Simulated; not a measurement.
A first try at a band structure of O, space group Cmcm, using the DFT code, driven from Python.

Script `bands_o.py`:
```python
# -*- coding: utf-8 -*-
"""Bands of O along a path through the zone."""

from dataclasses import dataclass

import dft
import numpy as np


@dataclass(frozen=True)
class Settings:
    kgrid: tuple[int, ...] = (16, 16, 4)
    filling: str = "fixed"
    ecut: int = 320
    tolerance: float = 1e-09
    max_scf: int = 200
    extra_bands: int = 16


cfg = Settings()

lattice = dft.Lattice.of(
    [0.766099, -2.30771, 0.0],
    [0.766099, 2.30771, 0.0],
    [0.0, 0.0, 5.701631],
)
sites = [
    ("O", [0.166302, 0.833698, 0.75]),
    ("O", [0.833698, 0.166302, 0.25]),
]
material = dft.Crystal(lattice=lattice)
for symbol, position in sites:
    material = material.atom(symbol, position)

# high-symmetry points in fractions of the reciprocal vectors
path = [
    ("G", (0.0, 0.0, 0.0)),
    ("S", (0.0, 0.5, 0.0)),
    ("R", (0.0, 0.5, 0.5)),
    ("Z", (0.0, 0.0, 0.5)),
    ("T", (-0.5, 0.5, 0.5)),
]
calculation = material.calculation()
calculation = calculation.kpoints(*cfg.kgrid).occupations(cfg.filling)
calculation = calculation.basis(cfg.ecut, density_ratio=8)
calculation = calculation.scf(tolerance=cfg.tolerance, max_iterations=cfg.max_scf, extra_bands=cfg.extra_bands, lower_state_search="off")
calculation = calculation.accuracy("medium")
calculation = calculation.functional(dft.Functional.LDA)
calculation = calculation.band_structure([point for _, point in path], intervals=10)
calculation = calculation.scf(extra_bands=6)
history = []
outcome = calculation.session().plan().execute(on_event=lambda event: history.append(event["data"]["dr2_ev"]) if event["event"] == "scf_iter" else None)
r = outcome.report
print("density residual by iteration (eV):", " ".join(f"{value:.1e}" for value in history[:40]))

energy = r["free_energy_ev"]
print("F of the O cell: {:.6f} eV = {:.6f} Ry = {:.6f} Ha".format(energy, energy / 13.605693, energy / 27.211386))
print("Fermi level {:.4f} eV, {} k-points, {} symmetry operations".format(r["fermi_energy_ev"], r["n_kpoints"], r["n_symmetry_ops"]))

bands = outcome.band_structure()
fermi = bands.fermi_energy_ev
print(f"zero of the bands: {fermi:.3f} eV, the Fermi level found on the SCF mesh")
for spin, channel in enumerate(bands.channels):
    print("channel", spin, "- computed levels within 6 eV of the Fermi level")
    for i, (label, _) in enumerate(path):
        levels = channel.eigenvalues_ev[i * 10] - fermi
        print(f"  {label:3s}", " ".join(f"{e:7.3f}" for e in levels if abs(e) < 6))
```

`python bands_o.py` gives:
```text
DeckWarning: basis.ecutwfc = 320 eV is below the records' recommended 420 eV, and the density's cutoff is lower with it unless basis.ecutrho_ratio is high enough to keep the records' density cutoff: compare with a run at a higher cutoff
RunWarning: iter 1: σ=0 fill of 6 bands saw a band overlap (occupied 3.6611 eV > unoccupied 0.9845 eV) — on an unconverged iterate often a transient of an unconverged empty band; one that stands at [...]
RunWarning: the bands overlap at the fill by count (6 filled at each k-point of a channel): the highest filled level, 3.368394 eV at k-index 24, stands 2.5982 eV over the lowest empty one, 0.770188 [...]
density residual by iteration (eV): 8.9e-02 3.8e-03 2.6e-04 4.3e-05 2.3e-07 1.8e-09 1.7e-11
F of the O cell: -1100.899360 eV = -80.914611 Ry = -40.457306 Ha
Fermi level 3.3684 eV, 219 k-points, 8 symmetry operations
zero of the bands: 3.368 eV, the Fermi level found on the SCF mesh
channel 0 - computed levels within 6 eV of the Fermi level
  G    -5.611  -3.369  -3.279
  S    -0.059   0.000   0.040   0.097
  R    -0.040  -0.040   0.098   0.098
  Z    -3.325  -3.325
  T    -5.469  -5.469
```
(Warnings from the package without file and line, shortened.)

The script ran to its end, but the result can't be trusted. Why?

The fault: fixed occupations, though the bands overlap at this level of theory. Mended:

```diff
--- before
+++ after
@@ -12,3 +12,4 @@
     kgrid: tuple[int, ...] = (16, 16, 4)
-    filling: str = "fixed"
+    filling: str = "fermi_dirac"
+    smearing_width: float = 0.1
     ecut: int = 320
@@ -43,3 +44,3 @@
 calculation = material.calculation()
-calculation = calculation.kpoints(*cfg.kgrid).occupations(cfg.filling)
+calculation = calculation.kpoints(*cfg.kgrid).occupations(cfg.filling, width=cfg.smearing_width)
 calculation = calculation.basis(cfg.ecut, density_ratio=8)
```

After the fix:

`python bands_o.py` gives:
```text
DeckWarning: basis.ecutwfc = 320 eV is below the records' recommended 420 eV, and the density's cutoff is lower with it unless basis.ecutrho_ratio is high enough to keep the records' density cutoff: compare with a run at a higher cutoff
density residual by iteration (eV): 6.8e-02 4.5e-03 8.7e-05 6.5e-06 6.2e-08 2.3e-09 3.5e-11
F of the O cell: -1101.687135 eV = -80.972512 Ry = -40.486256 Ha
Fermi level 2.4765 eV, 219 k-points, 8 symmetry operations
zero of the bands: 2.476 eV, the Fermi level found on the SCF mesh
channel 0 - computed levels within 6 eV of the Fermi level
  G    -4.734  -2.554  -2.465
  S     0.808   0.810   0.847   0.965
  R     0.793   0.793   0.941   0.941
  Z    -5.918  -5.918  -2.510  -2.510
  T    -4.591  -4.591
```
(Warnings from the package without file and line.)

These settings explore the input space; cutoff and mesh may be short of convergence. The cutoff lies under the one recommended for these potentials. For a metal this k-point mesh is coarse: on a finer one energies can move by several to tens of meV an atom and pressures by half a GPa or more, differences at one mesh by less. The zero of the levels is a convention of the potentials, so an absolute Fermi energy is no work function. No spin polarisation was allowed. This isn't the structure that O takes at ambient conditions. Levels are Kohn-Sham eigenvalues on this mesh. It ran for 2.8 s on 1 thread of Arm Neoverse V2 (shared host), peak memory 0.35 GiB.
